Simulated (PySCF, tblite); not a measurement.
# SbHO: diradical character, part 2 of 3

tblite 0.8.0 and PySCF 2.14.0. Atoms count from 0. Earlier steps stand in the parts before.

## Step 9: Diradical character: TPSS/def2-TZVP, geometry of multiplicity 3

What the job is given:

```
{"job": {"kind": "bs", "xc": "TPSS", "basis": "def2-TZVP", "rks": true, "grid": 2}, "charge": 0, "high_spin_multiplicity": 3}
Sb     1.487158    -0.093782    -0.005282
O     -0.441804     0.429811    -0.022512
H     -1.022392    -0.341006     0.002688
```

Level: TPSS/def2-TZVP high-spin, broken-symmetry and restricted single points, gas phase.

The program printed:

```text
high-spin state, multiplicity 3
final grid: 30624 points
cycle   1  E = -315.9993985561  dE = -1.535e-02  |g| = 1.221e-01  |ddm| = 4.843e-01
cycle   2  E = -315.9601427916  dE =  3.926e-02  |g| = 3.397e-01  |ddm| = 3.248e-01
cycle   3  E = -316.0069775077  dE = -4.683e-02  |g| = 3.386e-02  |ddm| = 1.847e-01
cycle   4  E = -316.0076485412  dE = -6.710e-04  |g| = 6.220e-03  |ddm| = 4.158e-02
cycle   5  E = -316.0076622175  dE = -1.368e-05  |g| = 1.399e-03  |ddm| = 6.606e-03
cycle   6  E = -316.0076632174  dE = -9.999e-07  |g| = 4.933e-04  |ddm| = 2.203e-03
cycle   7  E = -316.0076633505  dE = -1.331e-07  |g| = 1.229e-04  |ddm| = 6.999e-04
cycle   8  E = -316.0076633575  dE = -6.969e-09  |g| = 6.885e-05  |ddm| = 2.302e-04
converged SCF energy = -316.0076633575

broken-symmetry state, M_S = 0, start: spins of the second site flipped
final grid: 30624 points
cycle   1  E = -315.9969893461  dE = -2.836e-03  |g| = 1.390e-02  |ddm| = 1.018e-01
cycle   2  E = -315.9965380803  dE =  4.513e-04  |g| = 3.751e-02  |ddm| = 3.263e-02
cycle   3  E = -315.9971101906  dE = -5.721e-04  |g| = 2.465e-03  |ddm| = 2.217e-02
cycle   4  E = -315.9971120649  dE = -1.874e-06  |g| = 1.443e-03  |ddm| = 4.568e-03
cycle   5  E = -315.9971126039  dE = -5.390e-07  |g| = 4.005e-04  |ddm| = 1.667e-03
cycle   6  E = -315.9971126885  dE = -8.457e-08  |g| = 6.744e-05  |ddm| = 3.913e-04
cycle   7  E = -315.9971126918  dE = -3.279e-09  |g| = 2.804e-05  |ddm| = 1.378e-04
converged SCF energy = -315.9971126918

<S^2> high spin = 2.0035, broken symmetry = 1.0066
E(HS) - E(BS) = -2315.60 cm-1
J_noodleman = 2315.60 cm-1
J_unprojected = 1157.80 cm-1
J_yamaguchi = 2322.82 cm-1

restricted closed-shell singlet
final grid: 30624 points
cycle   1  E = -315.9312537358  dE =  4.136e-02  |g| = 3.197e-01  |ddm| = 2.035e+00
cycle   2  E = -315.5886840877  dE =  3.426e-01  |g| = 1.318e+00  |ddm| = 2.084e+00
cycle   3  E = -315.9692562874  dE = -3.806e-01  |g| = 1.888e-01  |ddm| = 7.440e-01
cycle   4  E = -315.9721939157  dE = -2.938e-03  |g| = 1.587e-01  |ddm| = 1.619e-01
cycle   5  E = -315.9462103971  dE =  2.598e-02  |g| = 1.777e-01  |ddm| = 2.007e+00
cycle   6  E = -315.9760534750  dE = -2.984e-02  |g| = 8.071e-02  |ddm| = 2.005e+00
cycle   7  E = -315.9414928286  dE =  3.456e-02  |g| = 2.271e-01  |ddm| = 2.007e+00
cycle   8  E = -315.9394738065  dE =  2.019e-03  |g| = 2.452e-01  |ddm| = 1.918e-02
cycle   9  E = -315.9444262739  dE = -4.952e-03  |g| = 1.984e-01  |ddm| = 5.030e-02
cycle  10  E = -315.9715297187  dE = -2.710e-02  |g| = 1.601e-01  |ddm| = 2.019e+00
cycle  11  E = -315.9711406190  dE =  3.891e-04  |g| = 1.648e-01  |ddm| = 8.063e-03
cycle  12  E = -315.9716014824  dE = -4.609e-04  |g| = 1.589e-01  |ddm| = 7.213e-03
cycle  13  E = -315.9763741229  dE = -4.773e-03  |g| = 7.041e-02  |ddm| = 9.567e-02
cycle  14  E = -315.9439566129  dE =  3.242e-02  |g| = 2.039e-01  |ddm| = 2.006e+00
cycle  15  E = -315.9446308421  dE = -6.742e-04  |g| = 1.965e-01  |ddm| = 2.915e-02
cycle  16  E = -315.9450090652  dE = -3.782e-04  |g| = 1.935e-01  |ddm| = 8.152e-02
cycle  17  E = -315.9434644332  dE =  1.545e-03  |g| = 2.087e-01  |ddm| = 8.510e-02
cycle  18  E = -315.9431196908  dE =  3.447e-04  |g| = 2.121e-01  |ddm| = 5.714e-03
cycle  19  E = -315.9435601580  dE = -4.405e-04  |g| = 2.076e-01  |ddm| = 1.092e-02
cycle  20  E = -315.9437697017  dE = -2.095e-04  |g| = 2.055e-01  |ddm| = 2.435e-03
cycle  21  E = -315.9662178012  dE = -2.245e-02  |g| = 2.187e-01  |ddm| = 2.033e+00
cycle  22  E = -315.9643618681  dE =  1.856e-03  |g| = 2.359e-01  |ddm| = 1.880e-02
cycle  23  E = -315.9710878968  dE = -6.726e-03  |g| = 1.653e-01  |ddm| = 7.889e-02
cycle  24  E = -315.9470962051  dE =  2.399e-02  |g| = 1.791e-01  |ddm| = 1.991e+00
cycle  25  E = -315.9760943359  dE = -2.900e-02  |g| = 7.706e-02  |ddm| = 1.983e+00
cycle  26  E = -315.9423438248  dE =  3.375e-02  |g| = 2.206e-01  |ddm| = 2.009e+00
cycle  27  E = -315.9419162377  dE =  4.276e-04  |g| = 2.247e-01  |ddm| = 5.612e-03
cycle  28  E = -315.9427451621  dE = -8.289e-04  |g| = 2.166e-01  |ddm| = 1.307e-02
cycle  29  E = -315.9444692367  dE = -1.724e-03  |g| = 1.989e-01  |ddm| = 2.513e-02
cycle  30  E = -315.9769019063  dE = -3.243e-02  |g| = 5.149e-02  |ddm| = 2.001e+00
cycle  31  E = -315.9733195849  dE =  3.582e-03  |g| = 7.593e-02  |ddm| = 7.139e-01
cycle  32  E = -315.9736715578  dE = -3.520e-04  |g| = 1.269e-01  |ddm| = 5.772e-01
cycle  33  E = -315.9428986764  dE =  3.077e-02  |g| = 2.152e-01  |ddm| = 2.015e+00
cycle  34  E = -315.9449779650  dE = -2.079e-03  |g| = 1.960e-01  |ddm| = 5.345e-02
cycle  35  E = -315.9760217913  dE = -3.104e-02  |g| = 7.984e-02  |ddm| = 2.000e+00
SCF not converged, last energy = -315.9760217913
restart with level shift 0.3
final grid: 30624 points
cycle   1  E = -315.9761053148  dE = -3.492e-03  |g| = 7.761e-02  |ddm| = 1.685e-01
cycle   2  E = -315.9752786423  dE =  8.267e-04  |g| = 1.150e-01  |ddm| = 1.052e-01
cycle   3  E = -315.9771704913  dE = -1.892e-03  |g| = 3.993e-02  |ddm| = 4.134e-02
cycle   4  E = -315.9775067340  dE = -3.362e-04  |g| = 8.864e-03  |ddm| = 2.373e-02
cycle   5  E = -315.9775317743  dE = -2.504e-05  |g| = 2.855e-03  |ddm| = 1.016e-02
cycle   6  E = -315.9775365878  dE = -4.813e-06  |g| = 1.046e-03  |ddm| = 5.108e-03
cycle   7  E = -315.9775378707  dE = -1.283e-06  |g| = 5.983e-04  |ddm| = 2.946e-03
cycle   8  E = -315.9775384003  dE = -5.296e-07  |g| = 3.990e-04  |ddm| = 1.831e-03
cycle   9  E = -315.9775386591  dE = -2.587e-07  |g| = 3.120e-04  |ddm| = 1.169e-03
cycle  10  E = -315.9775387972  dE = -1.382e-07  |g| = 2.190e-04  |ddm| = 8.291e-04
cycle  11  E = -315.9775388712  dE = -7.395e-08  |g| = 1.557e-04  |ddm| = 5.883e-04
cycle  12  E = -315.9775389101  dE = -3.891e-08  |g| = 1.354e-04  |ddm| = 4.246e-04
cycle  13  E = -315.9775389334  dE = -2.328e-08  |g| = 9.951e-05  |ddm| = 3.161e-04
cycle  14  E = -315.9775389454  dE = -1.208e-08  |g| = 9.161e-05  |ddm| = 2.292e-04
cycle  15  E = -315.9775389529  dE = -7.452e-09  |g| = 7.381e-05  |ddm| = 1.714e-04
level shift removed, Fock matrix diagonalised once more
converged SCF energy = -315.9775389529
```

Run time: 18 s. Hardware: 1 thread of Arm Neoverse V2, shared host; peak memory 0.3 GiB.

Key values:

```csv
quantity,value
J (Yamaguchi),2323 cm⁻¹
"low less high spin, projected",13.3 kcal/mol
closed shell less high spin (no spin gap: the broken-symmetry state lies far lower),18.9 kcal/mol
```

## Step 10: Diradical character: CASSCF and SC-NEVPT2/def2-TZVP (2,2), geometry of multiplicity 1

What the job is given:

```
{"job": {"kind": "cas", "basis": "def2-TZVP", "active": "magnetic"}, "charge": 0, "high_spin_multiplicity": 3}
Sb     1.485831    -0.090993    -0.005269
O     -0.442180     0.429307    -0.022501
H     -1.020689    -0.343290     0.002664
```

Level: CASSCF and SC-NEVPT2/def2-TZVP spin states, gas phase.

The program printed:

```text
start orbitals: natural orbitals of the high-spin HF determinant (converged)
active space: 2 electrons in 2 orbitals, 15 closed; orbitals optimised for multiplicities 3 1
macro   0  E = -314.7220454142  dE =  0.000e+00  |g| = 8.081e-02
macro   1  E = -314.7234651593  dE = -1.420e-03  |g| = 2.093e-02
macro   2  E = -314.7235808473  dE = -1.157e-04  |g| = 7.788e-03
macro   3  E = -314.7235847657  dE = -3.918e-06  |g| = 4.533e-03
macro   4  E = -314.7235863120  dE = -1.546e-06  |g| = 1.427e-03
macro   5  E = -314.7235866013  dE = -2.893e-07  |g| = 6.443e-04
macro   6  E = -314.7235866690  dE = -6.765e-08  |g| = 2.799e-04
CASSCF converged, mean energy = -314.7235866690
2S+1 = 3  root 0  E(CAS) = -314.74080922  E(NEVPT2) = -315.29558139  occupations 1.000 1.000
2S+1 = 1  root 0  E(CAS) = -314.70636412  E(NEVPT2) = -315.26862563  occupations 1.385 0.615
2S+1 = 1  root 1  E(CAS) = -314.69730248  E(NEVPT2) = -315.26361406  occupations 1.000 1.000
2S+1 = 1  root 2  E(CAS) = -314.65922243  E(NEVPT2) = -315.22287389  occupations 1.385 0.615
D(spin-spin) = 0.1480 cm-1, E/D = 0.003
```

It took 1.3 s on 1 thread of Arm Neoverse V2, shared host; peak memory 0.3 GiB.

Key values:

```csv
quantity,value
J (CASSCF),3780 cm⁻¹
J (NEVPT2),2958 cm⁻¹
low less high spin (NEVPT2),16.9 kcal/mol
diradical index y0,0.61
```

## Step 11: Diradical character: CASSCF and SC-NEVPT2/def2-TZVP (4,4), geometry of multiplicity 1

What the job is given:

```
{"job": {"kind": "cas", "basis": "def2-TZVP", "active": "natural", "max": 8, "thr": 0.006, "orbitals": "average"}, "charge": 0, "high_spin_multiplicity": 3}
Sb     1.485831    -0.090993    -0.005269
O     -0.442180     0.429307    -0.022501
H     -1.020689    -0.343290     0.002664
```

With the program's defaults for keys left out, this is: CASSCF and SC-NEVPT2/def2-TZVP spin states, gas phase.

The program printed:

```text
start orbitals: natural orbitals of the high-spin HF determinant (converged)
active space: 4 electrons in 4 orbitals, 14 closed; orbitals optimised for multiplicities 3 1
macro   0  E = -314.7292816180  dE =  0.000e+00  |g| = 8.606e-02
macro   1  E = -314.7313515015  dE = -2.070e-03  |g| = 2.192e-02
macro   2  E = -314.7325099905  dE = -1.158e-03  |g| = 3.113e-02
macro   3  E = -314.7330705548  dE = -5.606e-04  |g| = 3.290e-02
macro   4  E = -314.7335300386  dE = -4.595e-04  |g| = 1.654e-02
macro   5  E = -314.7338731027  dE = -3.431e-04  |g| = 1.582e-02
macro   6  E = -314.7369219170  dE = -3.049e-03  |g| = 7.457e-02
macro   7  E = -314.7398797264  dE = -2.958e-03  |g| = 3.492e-02
macro   8  E = -314.7413849599  dE = -1.505e-03  |g| = 1.084e-01
macro   9  E = -314.7434932044  dE = -2.108e-03  |g| = 3.037e-02
macro  10  E = -314.7439882014  dE = -4.950e-04  |g| = 1.966e-02
macro  11  E = -314.7441750753  dE = -1.869e-04  |g| = 8.138e-03
macro  12  E = -314.7441851653  dE = -1.009e-05  |g| = 3.558e-03
macro  13  E = -314.7441891837  dE = -4.018e-06  |g| = 1.431e-03
macro  14  E = -314.7441901891  dE = -1.005e-06  |g| = 9.676e-04
macro  15  E = -314.7441905277  dE = -3.386e-07  |g| = 6.053e-04
macro  16  E = -314.7441906090  dE = -8.130e-08  |g| = 3.217e-04
macro  17  E = -314.7441906314  dE = -2.245e-08  |g| = 1.554e-04
CASSCF converged, mean energy = -314.7441906314
2S+1 = 3  root 0  E(CAS) = -314.76154544  E(NEVPT2) = -315.29047540  occupations 1.971 1.000 1.000 0.028
2S+1 = 3  root 1  E(CAS) = -314.42367873  E(NEVPT2) = -315.05764030  occupations 1.993 1.001 1.000 0.006
2S+1 = 1  root 0  E(CAS) = -314.72683582  E(NEVPT2) = -315.26356741  occupations 1.972 1.370 0.630 0.028
2S+1 = 1  root 1  E(CAS) = -314.71787117  E(NEVPT2) = -315.25858553  occupations 1.972 1.000 1.000 0.028
2S+1 = 1  root 2  E(CAS) = -314.68034250  E(NEVPT2) = -315.21784912  occupations 1.972 1.370 0.630 0.028
D(spin-spin) = 0.1487 cm-1, E/D = 0.000
```

It took 1 s on 1 thread of Arm Neoverse V2, shared host; peak memory 0.3 GiB.

From this job:

```csv
quantity,value
J (CASSCF),3809 cm⁻¹
J (NEVPT2),2953 cm⁻¹
low less high spin (NEVPT2),16.9 kcal/mol
diradical index y0,0.63
```

## Step 12: Diradical character: HF/def2-TZVP, geometry of multiplicity 1

What the job is given:

```
{"job": {"kind": "bs", "xc": "HF", "basis": "def2-TZVP", "rks": true, "grid": 1}, "charge": 0, "high_spin_multiplicity": 3}
Sb     1.485831    -0.090993    -0.005269
O     -0.442180     0.429307    -0.022501
H     -1.020689    -0.343290     0.002664
```

Method: HF/def2-TZVP high-spin, broken-symmetry and restricted single points, gas phase.

The program printed:

```text
high-spin state, multiplicity 3
final grid: 30624 points
cycle   1  E = -314.1521868678  dE = -3.864e+01  |g| = 1.520e+00  |ddm| = 1.071e+01
cycle   2  E = -314.6506145904  dE = -4.984e-01  |g| = 6.429e-01  |ddm| = 2.664e+00
cycle   3  E = -314.7430755194  dE = -9.246e-02  |g| = 7.877e-02  |ddm| = 6.360e-01
cycle   4  E = -314.7460750186  dE = -2.999e-03  |g| = 4.053e-02  |ddm| = 9.728e-02
cycle   5  E = -314.7468543626  dE = -7.793e-04  |g| = 1.231e-02  |ddm| = 3.131e-02
cycle   6  E = -314.7471958668  dE = -3.415e-04  |g| = 5.299e-03  |ddm| = 3.505e-02
cycle   7  E = -314.7472544533  dE = -5.859e-05  |g| = 2.690e-03  |ddm| = 1.207e-02
cycle   8  E = -314.7472710442  dE = -1.659e-05  |g| = 8.054e-04  |ddm| = 8.510e-03
cycle   9  E = -314.7472721635  dE = -1.119e-06  |g| = 2.650e-04  |ddm| = 2.581e-03
cycle  10  E = -314.7472722855  dE = -1.220e-07  |g| = 1.092e-04  |ddm| = 7.316e-04
cycle  11  E = -314.7472723089  dE = -2.339e-08  |g| = 5.201e-05  |ddm| = 2.418e-04
cycle  12  E = -314.7472723155  dE = -6.569e-09  |g| = 2.007e-05  |ddm| = 1.472e-04
converged SCF energy = -314.7472723155

broken-symmetry state, M_S = 0, start: spins of the second site flipped
final grid: 15680 points
cycle   1  E = -314.7315891048  dE = -1.032e-02  |g| = 3.588e-02  |ddm| = 1.398e-01
cycle   2  E = -314.7332278324  dE = -1.639e-03  |g| = 1.487e-02  |ddm| = 5.376e-02
cycle   3  E = -314.7336105302  dE = -3.827e-04  |g| = 2.410e-03  |ddm| = 3.878e-02
cycle   4  E = -314.7336249804  dE = -1.445e-05  |g| = 1.403e-03  |ddm| = 5.671e-03
cycle   5  E = -314.7336346074  dE = -9.627e-06  |g| = 6.423e-04  |ddm| = 6.196e-03
cycle   6  E = -314.7336375410  dE = -2.934e-06  |g| = 1.742e-04  |ddm| = 4.470e-03
cycle   7  E = -314.7336376765  dE = -1.355e-07  |g| = 8.816e-05  |ddm| = 8.826e-04
cycle   8  E = -314.7336376932  dE = -1.663e-08  |g| = 3.044e-05  |ddm| = 2.930e-04
cycle   9  E = -314.7336376957  dE = -2.493e-09  |g| = 1.851e-05  |ddm| = 8.481e-05
converged SCF energy = -314.7336376957

<S^2> high spin = 2.0225, broken symmetry = 1.0258
E(HS) - E(BS) = -2992.45 cm-1
J_noodleman = 2992.45 cm-1
J_unprojected = 1496.23 cm-1
J_yamaguchi = 3002.45 cm-1

restricted closed-shell singlet
final grid: 15680 points
cycle   1  E = -314.6929773351  dE = -4.539e-03  |g| = 2.395e-02  |ddm| = 1.987e-01
cycle   2  E = -314.6933633835  dE = -3.860e-04  |g| = 1.291e-02  |ddm| = 5.831e-02
cycle   3  E = -314.6934393520  dE = -7.597e-05  |g| = 6.648e-03  |ddm| = 1.803e-02
cycle   4  E = -314.6934758314  dE = -3.648e-05  |g| = 2.544e-03  |ddm| = 1.487e-02
cycle   5  E = -314.6934822047  dE = -6.373e-06  |g| = 1.108e-03  |ddm| = 5.210e-03
cycle   6  E = -314.6934837408  dE = -1.536e-06  |g| = 2.930e-04  |ddm| = 3.176e-03
cycle   7  E = -314.6934838741  dE = -1.334e-07  |g| = 9.695e-05  |ddm| = 1.152e-03
cycle   8  E = -314.6934838883  dE = -1.422e-08  |g| = 4.536e-05  |ddm| = 3.358e-04
cycle   9  E = -314.6934838924  dE = -4.074e-09  |g| = 1.680e-05  |ddm| = 2.077e-04
converged SCF energy = -314.6934838924
```

It took 0.9 s on 1 thread of Arm Neoverse V2, shared host; peak memory 0.3 GiB.

From this job:

```csv
quantity,value
J (Yamaguchi),3002 cm⁻¹
"low less high spin, projected",17.4 kcal/mol
closed shell less high spin (no spin gap: the broken-symmetry state lies far lower),33.8 kcal/mol
```

## Step 13: Diradical character: B3LYP/def2-TZVP, geometry of multiplicity 1

What the job is given:

```
{"job": {"kind": "bs", "xc": "B3LYP", "basis": "def2-TZVP", "rks": true, "grid": 1}, "charge": 0, "high_spin_multiplicity": 3}
Sb     1.485831    -0.090993    -0.005269
O     -0.442180     0.429307    -0.022501
H     -1.020689    -0.343290     0.002664
```

Level: B3LYP/def2-TZVP high-spin, broken-symmetry and restricted single points, gas phase.

The program printed:

```text
high-spin state, multiplicity 3
final grid: 15680 points
cycle   1  E = -316.1757648817  dE = -1.990e-02  |g| = 4.965e-02  |ddm| = 4.650e-01
cycle   2  E = -316.1736597879  dE =  2.105e-03  |g| = 9.413e-02  |ddm| = 1.281e-01
cycle   3  E = -316.1772361195  dE = -3.576e-03  |g| = 1.080e-02  |ddm| = 5.668e-02
cycle   4  E = -316.1772850345  dE = -4.891e-05  |g| = 3.546e-03  |ddm| = 1.642e-02
cycle   5  E = -316.1772907482  dE = -5.714e-06  |g| = 1.468e-03  |ddm| = 4.135e-03
cycle   6  E = -316.1772923605  dE = -1.612e-06  |g| = 3.520e-04  |ddm| = 2.714e-03
cycle   7  E = -316.1772924489  dE = -8.833e-08  |g| = 7.781e-05  |ddm| = 5.857e-04
cycle   8  E = -316.1772924541  dE = -5.200e-09  |g| = 4.042e-05  |ddm| = 1.632e-04
converged SCF energy = -316.1772924541

broken-symmetry state, M_S = 0, start: spins of the second site flipped
final grid: 15680 points
cycle   1  E = -316.1689571683  dE = -2.393e-03  |g| = 8.646e-03  |ddm| = 8.880e-02
cycle   2  E = -316.1690239727  dE = -6.680e-05  |g| = 6.609e-03  |ddm| = 1.748e-02
cycle   3  E = -316.1690271252  dE = -3.153e-06  |g| = 6.226e-03  |ddm| = 7.147e-03
cycle   4  E = -316.1690416017  dE = -1.448e-05  |g| = 1.439e-03  |ddm| = 4.660e-03
cycle   5  E = -316.1690424305  dE = -8.288e-07  |g| = 1.600e-04  |ddm| = 1.723e-03
cycle   6  E = -316.1690424963  dE = -6.582e-08  |g| = 8.904e-05  |ddm| = 5.617e-04
cycle   7  E = -316.1690425365  dE = -4.020e-08  |g| = 5.802e-05  |ddm| = 4.763e-04
cycle   8  E = -316.1690425701  dE = -3.358e-08  |g| = 5.111e-05  |ddm| = 4.256e-04
cycle   9  E = -316.1690425986  dE = -2.849e-08  |g| = 5.149e-05  |ddm| = 3.600e-04
cycle  10  E = -316.1690424899  dE =  1.087e-07  |g| = 4.937e-05  |ddm| = 1.399e-03
cycle  11  E = -316.1690420418  dE =  4.481e-07  |g| = 4.034e-05  |ddm| = 6.736e-03
cycle  12  E = -316.1690415132  dE =  5.286e-07  |g| = 3.168e-05  |ddm| = 1.370e-02
cycle  13  E = -316.1690414533  dE =  5.994e-08  |g| = 1.683e-05  |ddm| = 4.354e-03
cycle  14  E = -316.1690414487  dE =  4.581e-09  |g| = 7.259e-06  |ddm| = 7.049e-04
converged SCF energy = -316.1690414487

<S^2> high spin = 2.0031, broken symmetry = 1.0058
E(HS) - E(BS) = -1810.89 cm-1
J_noodleman = 1810.89 cm-1
J_unprojected = 905.44 cm-1
J_yamaguchi = 1815.87 cm-1

restricted closed-shell singlet
final grid: 15680 points
cycle   1  E = -316.1469804204  dE = -2.544e-03  |g| = 1.018e-01  |ddm| = 2.681e-01
cycle   2  E = -316.1338298646  dE =  1.315e-02  |g| = 2.756e-01  |ddm| = 2.248e-01
cycle   3  E = -316.1490436067  dE = -1.521e-02  |g| = 1.056e-02  |ddm| = 1.576e-01
cycle   4  E = -316.1490646140  dE = -2.101e-05  |g| = 3.294e-03  |ddm| = 1.523e-02
cycle   5  E = -316.1490662014  dE = -1.587e-06  |g| = 5.140e-04  |ddm| = 3.070e-03
cycle   6  E = -316.1490662540  dE = -5.267e-08  |g| = 1.605e-04  |ddm| = 5.426e-04
cycle   7  E = -316.1490662604  dE = -6.346e-09  |g| = 2.374e-05  |ddm| = 1.978e-04
converged SCF energy = -316.1490662604
```

It took 3.2 s on 1 thread of Arm Neoverse V2, shared host; peak memory 0.3 GiB.

From this job:

```csv
quantity,value
J (Yamaguchi),1816 cm⁻¹
"low less high spin, projected",10.4 kcal/mol
closed shell less high spin (no spin gap: the broken-symmetry state lies far lower),17.7 kcal/mol
```

[end of part 2 of 3]
